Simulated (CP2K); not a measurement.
# GFN1-xTB run of C2H4AlFO (SMILES C=[C](F)[AlH][OH])

What is the vertical ionisation energy of C2H4AlFO at GFN1-xTB? 

The calculation is run with CP2K 2026.2.

4 further runs of the same task are left out: 1 that didn't finish, 3 set aside as unsound or not needed.

### Step 1. Starting point

C2H4AlFO has 9 atoms, charge 0, and is taken as a singlet. As SMILES, `C=[C](F)[AlH][OH]`. The shape comes from GFN2-xTB, which is rough for such elements, and wasn't checked as a minimum. This is one conformer, not always the lowest.

Bond lengths: C1–C2 1.323 Å, C2–F3 1.395 Å, C2–Al4 1.987 Å, Al4–O5 1.635 Å, C1–H6 1.075 Å, C1–H7 1.080 Å, Al4–H8 1.516 Å, O5–H9 0.947 Å. Angles: C1–C2–F3 117.4°, C1–C2–Al4 150.5°, F3–C2–Al4 92.1°, C2–Al4–O5 127.6°, C2–C1–H6 119.6°, C2–C1–H7 122.8°, C2–Al4–H8 113.0°, O5–Al4–H8 119.4°, Al4–O5–H9 177.9°, H6–C1–H7 117.6°.

### Step 2. A single-point energy at GFN1-xTB

molecule.xyz reads:

```xyz
9

C      1.598270    -0.321290    -1.010890
C      0.760520    -0.295300     0.012460
F      1.213910    -0.811940     1.225860
Al    -1.015200     0.154150     0.782060
O     -2.275000     0.874980     0.028820
H      1.286950     0.069460    -1.963110
H      2.599720    -0.718010    -0.936610
H     -1.145830    -0.240210     2.239740
H     -3.023330     1.288170    -0.378330
```

job.inp reads:

```
&GLOBAL
    PROJECT job
    RUN_TYPE ENERGY
    PRINT_LEVEL MEDIUM
&END

&FORCE_EVAL
    METHOD Quickstep
    &DFT
        CHARGE 0
        MULTIPLICITY 1
        &QS
            METHOD XTB
            EPS_DEFAULT 1.0E-10
            &XTB
                GFN_TYPE 1
                CHECK_ATOMIC_CHARGES F
            &END
        &END
        &POISSON
            PERIODIC NONE
            POISSON_SOLVER ANALYTIC
        &END
        &SCF
            SCF_GUESS ATOMIC
            EPS_SCF 1.0E-06
            MAX_SCF 80
            ADDED_MOS 2
            &DIAGONALIZATION
                ALGORITHM STANDARD
            &END
            &MIXING
                METHOD BROYDEN_MIXING
                ALPHA 0.3
                NBUFFER 8
            &END
        &END
        &PRINT
            &MOMENTS
                PERIODIC F
                REFERENCE COM
                MAX_MOMENT 1
            &END
            &MO ON
                ENERGIES T
                OCCUPATION_NUMBERS T
                NDIGITS 6
                &EACH
                    QS_SCF 0
                &END
                ADD_LAST NUMERIC
            &END
            &HIRSHFELD OFF
            &END
        &END
    &END
    &SUBSYS
        &CELL
            ABC [angstrom] 17.6 14.1 16.2
            PERIODIC NONE
        &END
        &TOPOLOGY
            COORD_FILE_NAME molecule.xyz
            COORD_FILE_FORMAT XYZ
            &CENTER_COORDINATES
            &END
        &END
    &END
&END
```

Command:

```
$ OMP_NUM_THREADS=1 cp2k.psmp -i job.inp > job.out 2>&1
```

Standard output, cut to the lines that bear on the results:

```text
CP2K| version string:                                       CP2K version 2026.2
[...]
 GLOBAL| Method name                                                        CP2K
[...]
 GLOBAL| Run type                                                         ENERGY
[...]
                             - Atoms:                                          9
[...]
                             - Spherical basis functions:                     33
[...]
 Number of electrons:                                                         28
[...]
     1 NoMix/Diag. 0.30E+00    0.0     0.67266472       -17.4114262535 -1.74E+01
[...]
    49 Broy./Diag. 0.30E+00    0.0     0.00000062       -17.5355299699 -2.84E-06
  *** SCF run converged in    49 steps ***
[...]
 TB_DIPOLE| Moment [Debye]         -1.18666688       0.86451789      -1.46759545
 TB_DIPOLE| Derivative [a.u.]       0.00000000       0.00000000       0.00000000
[...]
 ENERGY| Total FORCE_EVAL ( QS ) energy [hartree]            -17.535529969852913
[...]
```

Run time: 0.4 s. Hardware: 1 thread of Arm Neoverse V1, shared host.

### Step 3. The doublet cation at the same level

molecule.xyz is that of step 2.

molecule.inp reads:

```
&GLOBAL
  PROJECT molecule
  RUN_TYPE ENERGY
  PRINT_LEVEL MEDIUM
&END
&FORCE_EVAL
  METHOD QS
  &DFT
    CHARGE 1
    MULTIPLICITY 2
    UNRESTRICTED_KOHN_SHAM T
    &QS
      METHOD XTB
      EPS_DEFAULT 1.0E-10
      &XTB
        GFN_TYPE 1
        CHECK_ATOMIC_CHARGES F
      &END
    &END
    &POISSON
      PERIODIC NONE
      POISSON_SOLVER ANALYTIC
    &END
    # self-consistent field
    &SCF
      SCF_GUESS ATOMIC
      EPS_SCF 1.0E-06
      MAX_SCF 40
      &OT ON
        MINIMIZER DIIS
        PRECONDITIONER FULL_SINGLE_INVERSE
      &END
      &OUTER_SCF
        EPS_SCF 1.0E-06
        MAX_SCF 10
      &END
    &END
    &PRINT
      &MOMENTS
        PERIODIC F
        REFERENCE COM
        MAX_MOMENT 1
      &END
      &MO_CUBES
        NLUMO 5
        NHOMO -1
        WRITE_CUBE F
      &END
      &HIRSHFELD OFF
      &END
    &END
  &END
  # atoms, cell and kinds
  &SUBSYS
    # vacuum box
    &CELL
      ABC [angstrom] 17.6 14.1 16.2
      PERIODIC NONE
    &END
    &TOPOLOGY
      COORD_FILE_NAME molecule.xyz
      COORD_FILE_FORMAT XYZ
      &CENTER_COORDINATES
      &END
    &END
  &END
&END
```

Command:

```
$ OMP_NUM_THREADS=1 cp2k.psmp -i molecule.inp -o molecule.out
```

Standard output, cut to the lines that bear on the results:

```text
CP2K| version string:                                       CP2K version 2026.2
[...]
 GLOBAL| Method name                                                        CP2K
[...]
 GLOBAL| Run type                                                         ENERGY
[...]
                             - Atoms:                                          9
[...]
                             - Spherical basis functions:                     33
[...]
 Number of electrons:                                                         14
[...]
     1 OT DIIS     0.80E-01    0.0     0.06221970       -16.7939707618 -1.68E+01
[...]
    25 OT DIIS     0.80E-01    0.0     0.00000068       -16.9932011043 -2.19E-10
  *** SCF run converged in    25 steps ***
[...]
 TB_DIPOLE| Moment [Debye]         -0.82027381       0.73519623      -1.59782894
 TB_DIPOLE| Derivative [a.u.]       0.00000000       0.00000000       0.00000000
[...]
 ENERGY| Total FORCE_EVAL ( QS ) energy [hartree]            -16.993201104347012
[...]
```

Run time: 0.74 s. Hardware: 1 thread of Arm Neoverse V1, shared host.

### Step 4. What came out

At GFN1-xTB:

```
                                                   quantity         value
                             singlet C2H4AlFO: total energy  -17.53553 Eh
singlet C2H4AlFO: dipole moment (from atomic charges alone)        2.08 D
                              singlet C2H4AlFO: HOMO energy     -11.64 eV
                              singlet C2H4AlFO: LUMO energy      -6.70 eV
                            singlet C2H4AlFO: HOMO–LUMO gap       4.94 eV
                        singlet C2H4AlFO: dispersion energy  -5.92 kJ/mol
                               doublet cation: total energy  -16.99320 Eh
         doublet cation: HOMO energy (highest over α and β)     -17.86 eV
                          doublet cation: dispersion energy  -5.92 kJ/mol
         vertical ionisation energy (to the doublet cation)     14.758 eV
```

In words: The vertical ionisation energy comes to 14.76 eV (1424 kJ/mol). xTB total energies overstate such differences by several eV unless an empirical shift is taken off; none is applied here. The dipole (singlet C2H4AlFO) comes from point charges on the atoms alone, without atomic dipoles, so it is partial.
